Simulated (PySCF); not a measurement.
# CoF5 (-2): ligand-field states, part 2 of 2

PySCF 2.14.0. Atoms count from 0.

## (5) Ligand-field states: state-averaged CASSCF (apical angle at 105°) in water

The job: settings as JSON, then the geometry in Å.

```
{"job": {"kind": "lf", "basis": {"metal": "x2c-TZVPall", "ligand": "x2c-SVPall"}, "nevpt": true, "solvent": "water", "reuse": true}, "charge": -2, "metal": "Co", "open_shell": "d6"}
Co     0.000000     0.000000     0.000000
F      0.000000     0.000000     1.850000
F      1.786963     0.000000    -0.478815
F     -1.786963     0.000000    -0.478815
F      0.000000     1.786963    -0.478815
F     -0.000000    -1.786963    -0.478815
```

With the program's defaults for keys left out, this is: state-averaged CASSCF of the metal d shell, SC-NEVPT2 on the averaged canonical orbitals, state-interaction spin-orbit coupling.

Log:

```text
basis functions 118, electrons 74, active (6e, 5o)
start from the orbitals of the previous structure
stage 1: DIIS on the effective Fock matrix, level shift 0.30
cycle   1  E = -1887.6531000644  dE = -1.888e+03  max|g| = 2.802e+00
cycle   2  E = -1889.1814518820  dE = -1.528e+00  max|g| = 4.749e-01
cycle   3  E = -1889.2623383128  dE = -8.089e-02  max|g| = 1.404e-01
cycle   4  E = -1889.3005973627  dE = -3.826e-02  max|g| = 8.235e-02
cycle   5  E = -1889.2701747107  dE =  3.042e-02  max|g| = 1.463e-01
cycle   6  E = -1889.2502950795  dE =  1.988e-02  max|g| = 1.735e-01
cycle   7  E = -1889.2521187746  dE = -1.824e-03  max|g| = 1.829e-01
cycle   8  E = -1889.2666600264  dE = -1.454e-02  max|g| = 1.324e-01
cycle   9  E = -1889.2832597539  dE = -1.660e-02  max|g| = 1.073e-01
cycle  10  E = -1889.2906129287  dE = -7.353e-03  max|g| = 1.016e-01
cycle  11  E = -1889.2758367079  dE =  1.478e-02  max|g| = 1.490e-01
cycle  12  E = -1889.1936178789  dE =  8.222e-02  max|g| = 2.447e-01
cycle  13  E = -1888.3717163525  dE =  8.219e-01  max|g| = 7.681e-01
cycle  14  E = -1887.3744274805  dE =  9.973e-01  max|g| = 1.431e+00
cycle  15  E = -1886.2681441886  dE =  1.106e+00  max|g| = 1.900e+00
stage 2: quasi-Newton rotations from the point of smallest gradient
cycle  17  E = -1889.3328548170  dE = -3.226e-02  max|g| = 3.276e-02
cycle  18  E = -1889.3339366244  dE = -1.082e-03  max|g| = 3.793e-02
cycle  19  E = -1889.3348369983  dE = -9.004e-04  max|g| = 4.871e-03
cycle  20  E = -1889.3348583180  dE = -2.132e-05  max|g| = 4.156e-03
cycle  21  E = -1889.3348684845  dE = -1.017e-05  max|g| = 3.091e-04
cycle  22  E = -1889.3348687155  dE = -2.310e-07  max|g| = 8.496e-05
cycle  23  E = -1889.3348687435  dE = -2.797e-08  max|g| = 1.498e-05
cycle  24  E = -1889.3348687441  dE = -6.667e-10  max|g| = 5.755e-06
converged average energy = -1889.3348687441

 mult deg   label        CASSCF/cm-1   NEVPT2/cm-1
   5   1   5B2                 0.0           0.0
   5   2   5E                -75.8         591.8
   5   1   5A1              3631.1        5753.0
   3   2   3E              14026.1        8068.3
   3   1   3A2             17758.8       13300.6
   1   1   1A1             21337.7       13591.5
   3   1   3B2             18264.3       13817.4
   5   1   5B1             11727.8       16295.5
   3   1   3A2             21417.0       18807.0
   1   2   1E              25086.7       19200.6
   3   2   3E              22428.6       20862.7
   3   2   3E              24163.7       22427.0
   3   1   3B2             25810.9       23869.9
   3   1   3A2             26413.6       24047.7
   3   2   3E              26502.2       24342.1
   1   1   1B1             29931.3       25409.4
   3   1   3A1             26677.1       26702.0
   3   1   3B1             27319.1       27017.0
   1   1   1B2             31116.8       27543.4
   3   2   3E              29503.4       28134.4
   1   1   1B2             33558.7       28396.9
   1   1   1A2             31626.8       29001.2
   3   2   3E              30814.6       29551.8
   3   1   3A1             30978.6       29782.5
   1   1   1A1             34184.1       30552.8
   3   1   3B2             31724.5       30602.9
   3   1   3B1             32420.8       31795.8
   1   2   1E              34301.7       32807.6
   3   2   3E              34487.5       33608.7
   3   1   3B2             37364.0       33912.4
   1   2   1E              36611.9       34541.5
   3   1   3A1             36190.6       36007.5
   1   1   1A2             39826.4       38446.2
   1   1   1B1             38836.5       38654.4
   3   1   3A2             36796.3       38862.0
   3   2   3E              38332.6       38883.8
   3   1   3B1             37123.5       38956.8
   1   1   1B2             42763.4       39091.9
   1   1   1A1             42186.7       41844.9
   1   2   1E              44375.2       42258.8
   3   1   3A2             41239.4       43867.8
   1   1   1A1             44055.4       44088.8
   3   2   3E              43181.1       44292.5
   1   2   1E              45179.8       44334.4
   1   1   1B2             46203.0       44625.2
   3   1   3A1             45242.0       45453.4
   3   1   3B1             46079.4       45882.9
   1   2   1E              48141.6       45975.1
   1   1   1B1             45835.5       46596.3
   1   2   1E              54356.2       50119.1
   1   1   1A1             53636.6       50750.8
   1   1   1A1             50771.4       51044.6
   1   1   1B1             54626.7       51979.7
   1   1   1B1             57242.4       54250.8
   3   2   3E              62744.3       56416.1
   1   1   1A2             59779.6       56511.8
   1   2   1E              59320.4       56932.1
   1   1   1B2             59263.9       58100.7
   3   1   3B1             65508.0       59446.5
   3   2   3E              65738.0       59893.1

spin-orbit levels / cm-1
      0.00  x1  5B2 0.76 5E 0.24
     17.52  x2  5B2 0.78 5E 0.22
    102.60  x1  5B2 0.95 5E 0.05
    107.29  x1  5B2 0.96 5E 0.04
    549.73  x2  5E 0.93 5B2 0.07
    575.26  x1  5E 0.99
    774.22  x1  5E 0.75 5B2 0.24
    799.47  x2  5E 0.83 5B2 0.15
    850.22  x1  5E 0.93 5B2 0.05
    934.63  x1  5E 0.95 5B2 0.04
   1037.10  x2  5E 0.99
   5954.83  x1  5A1 0.99
   5954.94  x1  5A1 0.99
   5956.31  x2  5A1 0.98
   5956.63  x1  5A1 0.98
   7947.34  x1  3E 0.99
   8001.34  x1  3E 0.99
   8267.88  x2  3E 0.98
   8381.87  x1  3E 0.95
   8619.98  x1  3E 0.99
  13525.11  x2  3A2 0.98
  13596.42  x1  3A2 0.97
  13834.80  x1  1A1 0.95
  13979.31  x2  3B2 0.98
  14018.64  x1  3B2 0.99
  16464.57  x1  5B1 0.99
  16464.80  x1  5B1 0.99
  16475.02  x2  5B1 0.99
  16478.42  x1  5B1 0.99
  18935.50  x2  3A2 0.86 1E 0.11
```

Run time: 6.3 s. Hardware: 1 thread of Arm Neoverse V2, shared host; peak memory 0.31 GiB.

In short:

```tsv
quantity	value
spin-orbit constant ζ	548 cm⁻¹
```

Powder susceptibility:

```tsv
T (K)	χT (cm³ K/mol)	μ(eff)
2	0.613	2.21
20	3.193	5.05
100	3.756	5.48
300	3.880	5.57
```

## (6) Ligand-field states: state-averaged CASSCF (apical angle at 110°) in water

The job: settings as JSON, then the geometry in Å.

```
{"job": {"kind": "lf", "basis": {"metal": "x2c-TZVPall", "ligand": "x2c-SVPall"}, "nevpt": true, "solvent": "water", "reuse": true}, "charge": -2, "metal": "Co", "open_shell": "d6"}
Co     0.000000     0.000000     0.000000
F      0.000000     0.000000     1.850000
F      1.738431     0.000000    -0.632737
F     -1.738431     0.000000    -0.632737
F      0.000000     1.738431    -0.632737
F     -0.000000    -1.738431    -0.632737
```

Method: state-averaged CASSCF of the metal d shell, SC-NEVPT2 on the averaged canonical orbitals, state-interaction spin-orbit coupling.

Log:

```text
basis functions 118, electrons 74, active (6e, 5o)
start from the orbitals of the previous structure
stage 1: DIIS on the effective Fock matrix, level shift 0.30
cycle   1  E = -1888.8270729740  dE = -1.889e+03  max|g| = 1.795e+00
cycle   2  E = -1889.2827208284  dE = -4.556e-01  max|g| = 2.708e-01
cycle   3  E = -1889.2793868821  dE =  3.334e-03  max|g| = 1.265e-01
cycle   4  E = -1889.3181522092  dE = -3.877e-02  max|g| = 7.539e-02
cycle   5  E = -1889.2529146062  dE =  6.524e-02  max|g| = 1.749e-01
cycle   6  E = -1889.1090793795  dE =  1.438e-01  max|g| = 2.625e-01
cycle   7  E = -1888.8014724320  dE =  3.076e-01  max|g| = 5.799e-01
cycle   8  E = -1888.4852495093  dE =  3.162e-01  max|g| = 7.194e-01
cycle   9  E = -1888.0392887404  dE =  4.460e-01  max|g| = 8.920e-01
cycle  10  E = -1887.4956720008  dE =  5.436e-01  max|g| = 1.160e+00
cycle  11  E = -1886.9489784014  dE =  5.467e-01  max|g| = 1.463e+00
cycle  12  E = -1886.4255555060  dE =  5.234e-01  max|g| = 1.704e+00
cycle  13  E = -1885.8429323909  dE =  5.826e-01  max|g| = 1.959e+00
cycle  14  E = -1885.9022837477  dE = -5.935e-02  max|g| = 1.961e+00
cycle  15  E = -1886.4708283325  dE = -5.685e-01  max|g| = 1.743e+00
stage 2: quasi-Newton rotations from the point of smallest gradient
cycle  17  E = -1889.3207707101  dE = -2.619e-03  max|g| = 8.868e-02
cycle  18  E = -1889.3244968345  dE = -3.726e-03  max|g| = 4.416e-03
cycle  19  E = -1889.3245435289  dE = -4.669e-05  max|g| = 1.655e-03
cycle  20  E = -1889.3245477127  dE = -4.184e-06  max|g| = 9.307e-04
cycle  21  E = -1889.3245484014  dE = -6.887e-07  max|g| = 9.912e-05
cycle  22  E = -1889.3245484198  dE = -1.835e-08  max|g| = 3.109e-05
cycle  23  E = -1889.3245484214  dE = -1.655e-09  max|g| = 1.294e-05
cycle  24  E = -1889.3245484216  dE = -1.485e-10  max|g| = 1.766e-06
converged average energy = -1889.3245484216

 mult deg   label        CASSCF/cm-1   NEVPT2/cm-1
   5   1   5B2                 0.0           0.0
   5   2   5E               1284.5        2379.0
   5   1   5A1              4058.7        6180.9
   3   2   3E              15968.3       10506.8
   3   1   3A2             18724.0       14323.8
   5   1   5B1             10948.0       15507.1
   3   1   3B2             20382.0       17096.2
   1   1   1A1             24253.8       17513.5
   1   2   1E              26974.4       21585.8
   3   1   3A2             23573.5       21995.3
   3   2   3E              23560.1       22417.9
   3   1   3A2             26447.6       23863.1
   3   1   3B2             26202.9       24030.8
   3   2   3E              25537.6       24368.8
   3   2   3E              27464.1       25654.5
   1   1   1B1             30792.3       26278.2
   3   1   3A1             26784.7       26697.8
   3   1   3B1             27975.8       27831.1
   3   2   3E              29432.0       28103.0
   1   1   1B2             31772.5       28262.7
   3   1   3A1             31178.6       30026.3
   3   2   3E              31758.3       30768.7
   3   1   3B2             31835.2       30843.1
   1   1   1A1             34595.3       31090.5
   1   1   1B2             35016.2       31109.5
   1   1   1A2             33913.7       32198.5
   3   1   3B1             33530.6       33749.5
   3   1   3B2             37772.1       34239.6
   1   2   1E              35498.8       34308.5
   1   2   1E              37031.1       35408.3
   3   2   3E              35620.3       35745.5
   3   1   3A1             36240.5       36236.3
   3   1   3A2             36126.5       38167.4
   3   1   3B1             36602.3       38181.5
   3   2   3E              37613.9       38192.5
   1   1   1A2             39716.1       38312.3
   1   1   1B1             39087.3       38931.0
   1   1   1B2             43848.5       39678.6
   1   1   1A1             42441.4       42205.0
   3   1   3A2             40827.2       43434.0
   3   2   3E              42929.8       43608.8
   1   2   1E              45371.1       44439.1
   3   1   3A1             44588.5       44577.4
   1   2   1E              45000.1       44789.1
   1   1   1B2             46221.1       45206.5
   3   1   3B1             45607.5       45286.3
   1   2   1E              48466.6       45805.3
   1   1   1A1             45063.9       45830.4
   1   1   1B1             45918.2       47685.5
   1   1   1A1             50372.6       50151.3
   1   1   1A1             52932.2       50540.6
   1   2   1E              55172.0       50812.0
   1   1   1B1             55575.8       52210.5
   1   1   1B1             56710.6       54088.4
   1   1   1A2             59271.1       56048.2
   1   2   1E              59023.0       56374.8
   3   2   3E              63275.7       56676.8
   1   1   1B2             59215.3       57731.6
   3   1   3B1             65911.6       59973.4
   3   2   3E              66720.6       61091.2

spin-orbit levels / cm-1
      0.00  x1  5B2 0.99
      0.81  x1  5B2 0.99
      2.44  x2  5B2 0.98
      3.50  x1  5B2 0.98
   2159.66  x2  5E 0.99
   2222.94  x1  5E 0.99
   2286.45  x1  5E 0.97
   2368.05  x2  5E 0.97
   2457.86  x1  5E 0.97
   2567.49  x1  5E 0.99
   2685.69  x2  5E 0.99
   6257.26  x1  5A1 0.99
   6257.41  x1  5A1 0.99
   6272.75  x2  5A1 0.98
   6277.69  x1  5A1 0.97
  10251.51  x1  3E 0.99
  10300.63  x1  3E 0.99
  10556.26  x2  3E 0.98
  10681.97  x1  3E 0.96
  10912.16  x1  3E 0.99
  14427.23  x2  3A2 0.98
  14500.12  x1  3A2 0.97
  15533.78  x1  5B1 0.99
  15537.54  x2  5B1 0.99
  15550.46  x1  5B1 0.99
  15550.57  x1  5B1 0.99
  17124.42  x2  3B2 0.98
  17180.76  x1  3B2 0.98
  17568.03  x1  1A1 0.96
  21426.57  x2  1E 0.74 3E 0.16 3A2 0.06
```

Wall time 6.3 s (1 thread of Arm Neoverse V2, shared host); peak memory 0.31 GiB.

From this job:

```tsv
quantity	value
spin-orbit constant ζ	547 cm⁻¹
```

Powder susceptibility:

```tsv
T (K)	χT (cm³ K/mol)	μ(eff)
2	3.003	4.90
20	3.271	5.12
100	3.291	5.13
300	3.327	5.16
```

## (7) The runs side by side

From the NEVPT2 states (cm⁻¹; the spread is that of the fitted one-electron ligand-field levels):

```tsv
step	setting	ground state	next state	orbital spread	Racah B	ζ	μ(eff), 300 K
2	as given	5E	5B2 at 902	16330	1110	549	5.62
3	apical angle at 90	5E	5B2 at 2702	18742	1127	550	5.50
4	apical angle at 95	5E	5B2 at 2024	17859	1121	549	5.53
5	apical angle at 105	5B2	5E at 592	14921	1095	548	5.57
6	apical angle at 110	5B2	5E at 2379	14128	1078	547	5.16
```

## (8) Results

What follows sums up all 2 parts.

| quantity | value |
| --- | --- |
| spin-orbit constant ζ (step 2, state-averaged CASSCF in water) | 549 cm⁻¹ |
| ground multiplicity, μ(eff) at 300 K (step 2, 5 donors at 1.85 Å) | 5, 5.62 μB |
| ground multiplicity, μ(eff) at 300 K (step 3, 5 donors at 1.85 Å) | 5, 5.50 μB |
| ground multiplicity, μ(eff) at 300 K (step 4, 5 donors at 1.85 Å) | 5, 5.53 μB |
| ground multiplicity, μ(eff) at 300 K (step 5, 5 donors at 1.85 Å) | 5, 5.57 μB |
| ground multiplicity, μ(eff) at 300 K (step 6, 5 donors at 1.85 Å) | 5, 5.16 μB |

In words: In step 2, χT goes from 2.89 at 2 K to 3.95 cm³ K/mol at 300 K, as higher levels fill or mix in. The spread of the ligand-field levels runs from 14128 cm⁻¹ (apical angle at 110) to 18742 cm⁻¹ (apical angle at 90); μ(eff) at 300 K: 5.16 to 5.62 μB.
